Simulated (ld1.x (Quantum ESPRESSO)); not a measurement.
# Dysprosium: generating and testing a PAW potential

Do these settings give a usable potential? It is generated, then checked for transferability, scattering, ghosts and hardness.

Program: ld1.x (Quantum ESPRESSO) 7.5. Reference atom: PBEsol, scalar-relativistic, spherical and spin-unpolarised. All values are calculated.

## 1. The atom and the settings

The settings as typed:

```
element                 : dysprosium (Dy, Z = 66)
type                    : PAW
frozen core             : [Kr] 4d10
valence charge          : 20
reference configuration : 4f10 5s2 5p6 5d1 6s1 6p0
partial waves           : 5s (bound): rcut 1.70, rcutus 2.10 bohr; 6s (bound): rcut 1.70, rcutus 2.10 bohr; 5p (bound): rcut 2.05, rcutus 2.35 bohr; 6p (bound, empty): rcut 2.05, rcutus 2.35 bohr; 5d (bound): rcut 2.25, rcutus 2.80 bohr; 5d channel at 1.2 Ry: rcut 2.25, rcutus 2.80 bohr; 4f (bound): rcut 1.40, rcutus 1.50 bohr; 4f channel at 2.6 Ry: rcut 1.40, rcutus 1.50 bohr
local potential         : all-electron potential smoothed inside 2.60 bohr (lloc = -1)
core correction         : not asked for
augmentation charge     : BESSEL, radius 1.55 bohr
```

The nodes and maxima of the atom's own shells, from an earlier all-electron run, set the scale for the radii.

All-electron outer shells of the reference configuration (PBEsol, scalar-relativistic, ld1.x):

| shell | level (eV) | outermost node (bohr) | outermost maximum (bohr) |
| --- | --- | --- | --- |
| 4p | -290.61 | 0.28 | 0.51 |
| 4d | -152.20 | 0.26 | 0.53 |
| 5s | -48.16 | 0.63 | 1.16 |
| 5p | -24.65 | 0.67 | 1.33 |
| 6s | -3.56 | 1.58 | 3.53 |
| 4f | -2.44 | – | 0.54 |
| 6p | -1.12 | 1.94 | 5.00 |
| 5d | -0.89 | 0.76 | 2.19 |

## 2. Generating the potential

File Dy.in:

```
 &input
   title='Dy', zed=66., rel=1, dft='PBESOL', iswitch=3,
   config='[Xe] 4f10 5d1 6s1 6p0',
   nld=4, rlderiv=3.05, eminld=-6.0, emaxld=5.0, deld=0.02
 /
 &inputp
   pseudotype=3, lpaw=.true., tm=.true., lloc=-1, rcloc=2.60,
   nlcc=.false.,
   which_augfun='BESSEL', rmatch_augfun=1.55,
   file_pseudopw='Dy.UPF', file_wfcaegen='ae.wfc', file_wfcncgen='nc.wfc', file_beta='beta', file_chi='chi', file_wfcusgen='us.wfc'
 /
8
5S  1  0   2.00   0.00  1.70  2.10  0.0
6S  2  0   1.00   0.00  1.70  2.10  0.0
5P  2  1   6.00   0.00  2.05  2.35  0.0
6P  3  1   0.00   0.00  2.05  2.35  0.0
5D  3  2   1.00   0.00  2.25  2.80  0.0
5D  3  2   0.00   1.20  2.25  2.80  0.0
4F  4  3  10.00   0.00  1.40  1.50  0.0
4F  4  3   0.00   2.60  1.40  1.50  0.0
 &test
   configts(1)='4f10 5s2 5p6 5d1 6s1 6p0'
 /
```

Command:

```
ld1.x < Dy.in > Dy.out
```

What the program wrote to Dy.out (without the banner and most projector matrices):

```text
     Program LD1 v.7.5
     --------------------------- All-electron run ----------------------------

     Dy
     scalar relativistic calculation

     atomic number is 66.00
     dft =PBESOL   lsd =0 sic =0 latt =0  beta=0.20 tr2=1.0E-14
     Exchange-correlation= PBESOL
                           (   1   4  10   8   0   0   0)
     mesh =1265 r(mesh) = 100.51885 a.u. xmin = -7.00 dx = 0.01250
     1 Ry =  13.60569312 eV, c = 137.03599908

     n l     nl                  e(Ry)          e(Ha)          e(eV)
     1 0     1S 1( 2.00)     -3942.4968     -1971.2484    -53640.4020
     2 0     2S 1( 2.00)      -656.4966      -328.2483     -8932.0917
     2 1     2P 1( 6.00)      -582.5364      -291.2682     -7925.8110
     3 0     3S 1( 2.00)      -146.0760       -73.0380     -1987.4646
     3 1     3P 1( 6.00)      -123.3758       -61.6879     -1678.6138
     4 0     4S 1( 2.00)       -28.8326       -14.4163      -392.2875
     4 1     4P 1( 6.00)       -21.3591       -10.6796      -290.6059
     3 2     3D 1(10.00)       -94.1831       -47.0915     -1281.4260
     5 0     5S 1( 2.00)        -3.5400        -1.7700       -48.1640
     5 1     5P 1( 6.00)        -1.8115        -0.9057       -24.6464
     4 2     4D 1(10.00)       -11.1866        -5.5933      -152.2009
     4 3     4F 1(10.00)        -0.1793        -0.0896        -2.4391
     5 2     5D 1( 1.00)        -0.0651        -0.0325        -0.8854
     6 0     6S 1( 1.00)        -0.2620        -0.1310        -3.5645
     6 1     6P 1( 0.00)        -0.0824        -0.0412        -1.1206

     final scf error:  7.3E-15 reached in  52 iterations

     Etot =  -24306.293097 Ry,  -12153.146548 Ha, -330703.964830 eV

     Ekin =   26223.795370 Ry,   13111.897685 Ha,  356792.912318 eV
     Encl =  -59497.074321 Ry,  -29748.537160 Ha, -809498.934921 eV
     Eh   =    9484.986256 Ry,    4742.493128 Ha,  129049.812270 eV
     Exc  =    -518.000401 Ry,    -259.000201 Ha,   -7047.754497 eV

     normalization and overlap integrals

     s(1S/1S) =  1.000000  <r> =   0.0211  <r2> =    0.0006  r(max) =   0.0134
     s(2S/2S) =  1.000000  <r> =   0.0898  <r2> =    0.0095  r(max) =   0.0760
     s(2P/2P) =  1.000000  <r> =   0.0795  <r2> =    0.0077  r(max) =   0.0614
     s(3S/3S) =  1.000000  <r> =   0.2346  <r2> =    0.0629  r(max) =   0.2145
     s(3P/3P) =  1.000000  <r> =   0.2335  <r2> =    0.0632  r(max) =   0.2118
     s(4S/4S) =  1.000000  <r> =   0.5300  <r2> =    0.3171  r(max) =   0.4955
     s(4P/4P) =  1.000000  <r> =   0.5617  <r2> =    0.3590  r(max) =   0.5145
     s(3D/3D) =  1.000000  <r> =   0.2121  <r2> =    0.0529  r(max) =   0.1734
     s(5S/5S) =  1.000000  <r> =   1.3024  <r2> =    1.9126  r(max) =   1.1593
     s(5P/5P) =  1.000000  <r> =   1.5523  <r2> =    2.7524  r(max) =   1.3302
     s(4D/4D) =  1.000000  <r> =   0.6098  <r2> =    0.4318  r(max) =   0.5341
     s(4F/4F) =  1.000001  <r> =   0.8866  <r2> =    1.1173  r(max) =   0.5408
     s(5D/5D) =  1.000000  <r> =   3.8934  <r2> =   20.2042  r(max) =   2.1932
     s(6S/6S) =  1.000000  <r> =   4.2063  <r2> =   20.2392  r(max) =   3.5266
     s(6P/6P) =  1.000000  <r> =   6.2159  <r2> =   44.9778  r(max) =   5.0045

     ------------------------ End of All-electron run ------------------------

     --------------------- Generating PAW atomic setup --------------------

      Generating local potential from pseudized AE potential:
      Matching radius rcloc =   2.6000

      Local pseudo, rcloc= 2.613 Estimated cut-off energy=     3.66 Ry

      Computing core charge for PAW:

       r > 0.75 : true rho core
       r < 0.75 : rho core = a sin(br)/r    a=  53.88  b=   3.49

      Integrated core pseudo-charge :  15.86
      Wfc-us  5S rcutus= 2.086  Estimated cut-off energy=    12.62 Ry
      Wfc-us  6S rcutus= 2.086  Estimated cut-off energy=    25.35 Ry
      Wfc-us  5P rcutus= 2.364  Estimated cut-off energy=    15.12 Ry
      Wfc-us  6P rcutus= 2.364  Estimated cut-off energy=    27.53 Ry
      Wfc-us  5D rcutus= 2.816  Estimated cut-off energy=    14.15 Ry
      Wfc-us  5D rcutus= 2.816  Estimated cut-off energy=    23.85 Ry
      Wfc-us  4F rcutus= 1.507  Estimated cut-off energy=    70.15 Ry
      Wfc-us  4F rcutus= 1.507  Estimated cut-off energy=    60.46 Ry

     Required augmentation: BESSEL   radius:    1.550000
     Suggested rho cutoff for augmentation:  63.13 Ry

     Estimated PAW energy = -768.912527 Ryd

     The PAW screened D coefficients
     0.99835     0.74791     0.00000     0.00000     0.00000     0.00000
     0.00000     0.00000
     0.74791     0.22497     0.00000     0.00000     0.00000     0.00000
     0.00000     0.00000
     0.00000     0.00000    -0.89560    -0.06473     0.00000     0.00000
     0.00000     0.00000
     0.00000     0.00000    -0.06473    -0.06978     0.00000     0.00000
     0.00000     0.00000
     0.00000     0.00000     0.00000     0.00000    -0.09970    -0.08826
     0.00000     0.00000
     0.00000     0.00000     0.00000     0.00000    -0.08826    -0.21284
     0.00000     0.00000
     0.00000     0.00000     0.00000     0.00000     0.00000     0.00000
    -2.87476     0.25346
     0.00000     0.00000     0.00000     0.00000     0.00000     0.00000
     0.25346     0.43730

     The PAW descreened D coefficients (US)
    -1.48146    -0.51121     0.00000     0.00000     0.00000     0.00000
     0.00000     0.00000
    -0.51121    -0.31353     0.00000     0.00000     0.00000     0.00000
     0.00000     0.00000
     0.00000     0.00000    -0.23908    -0.70478     0.00000     0.00000
     0.00000     0.00000
     0.00000     0.00000    -0.70478    -0.40722     0.00000     0.00000
     0.00000     0.00000
     0.00000     0.00000     0.00000     0.00000     0.39118     0.03083
     0.00000     0.00000
     0.00000     0.00000     0.00000     0.00000     0.03083    -0.59134
     0.00000     0.00000
     0.00000     0.00000     0.00000     0.00000     0.00000     0.00000
    -1.53609     0.94734
     0.00000     0.00000     0.00000     0.00000     0.00000     0.00000
     0.94734     0.67092

     ------------------- End of pseudopotential generation -------------------

     [... the all-electron block is printed once more ...]


     Computing logarithmic derivative in   3.05450
     Computing logarithmic derivative in   3.05450
     Computing the partial wave expansion
     R is outside the sphere for l=    0 j= 0.00
     R is outside the sphere for l=    0 j= 0.00
     R is outside the sphere for l=    1 j= 0.00
     R is outside the sphere for l=    1 j= 0.00
     R is outside the sphere for l=    2 j= 0.00
     R is outside the sphere for l=    2 j= 0.00
     R is outside the sphere for l=    3 j= 0.00
     R is outside the sphere for l=    3 j= 0.00

     ---------------------- Testing the pseudopotential ----------------------

     Dy
     scalar relativistic calculation

     atomic number is 66.00   valence charge is 20.00
     dft = SLA  PW   PSX  PSC   lsd =0 sic =0 latt =0  beta=0.20 tr2=1.0E-14
     mesh =1265 r(mesh) = 100.51885 xmin = -7.00 dx = 0.01250

     n l     nl             e AE (Ry)        e PS (Ry)    De AE-PS (Ry)
     4 3     4F   1(10.00)       -0.17927       -0.17948        0.00021
     1 0     5S   1( 2.00)       -3.53999       -3.54015        0.00016
     2 1     5P   1( 6.00)       -1.81147       -1.81161        0.00014
     3 2     5D   1( 1.00)       -0.06507       -0.06514        0.00006
     2 0     6S   1( 1.00)       -0.26198       -0.26203        0.00005
     3 1     6P   1( 0.00)       -0.08236       -0.08239        0.00003

     eps = 5.1E-15  iter = 43

     Etot =  -24306.293097 Ry,  -12153.146548 Ha, -330703.964830 eV
     Etotps =  -768.912538 Ry,    -384.456269 Ha,  -10461.588031 eV

     Ekin =     562.072243 Ry,     281.036122 Ha,    7647.382456 eV
     Encl =   -1097.564988 Ry,    -548.782494 Ha,  -14933.132412 eV
     Ehrt =     284.580202 Ry,     142.290101 Ha,    3871.910897 eV
     Ecxc =    -517.999995 Ry,    -258.999998 Ha,   -7047.748973 eV

     ---------------------- End of pseudopotential test ----------------------
```

Run time: 4.5 s. Hardware: 1 thread of Neoverse-V1, shared host. (Generation and the later configuration tests together.)

All-electron and pseudo partial waves u(r) = r·R(r), from the program's wave files:

```
r (bohr)   4f AE   4f PS
   0.140  0.2033  0.0012
   0.280  0.7135  0.0170
   0.420  1.0191  0.0736
   0.560  1.0810  0.1866
   0.700  1.0157  0.3414
   0.840  0.9057  0.4945
   0.980  0.7896  0.5967
   1.120  0.6821  0.6211
   1.260  0.5877  0.5787
   1.400  0.5065  0.5065
   1.540  0.4376  0.4376
   1.680  0.3792  0.3792
   1.820  0.3298  0.3298
   1.960  0.2880  0.2880
   2.100  0.2525  0.2525
   2.240  0.2222  0.2222
   2.380  0.1963  0.1963
   2.520  0.1741  0.1741
   2.660  0.1550  0.1550
   2.800  0.1384  0.1384
   2.940  0.1241  0.1241
   3.080  0.1117  0.1117
   3.220  0.1008  0.1008
   3.360  0.0912  0.0912
   3.500  0.0828  0.0828
   3.640  0.0754  0.0754
```

(Part 1 of 2 ends here.)
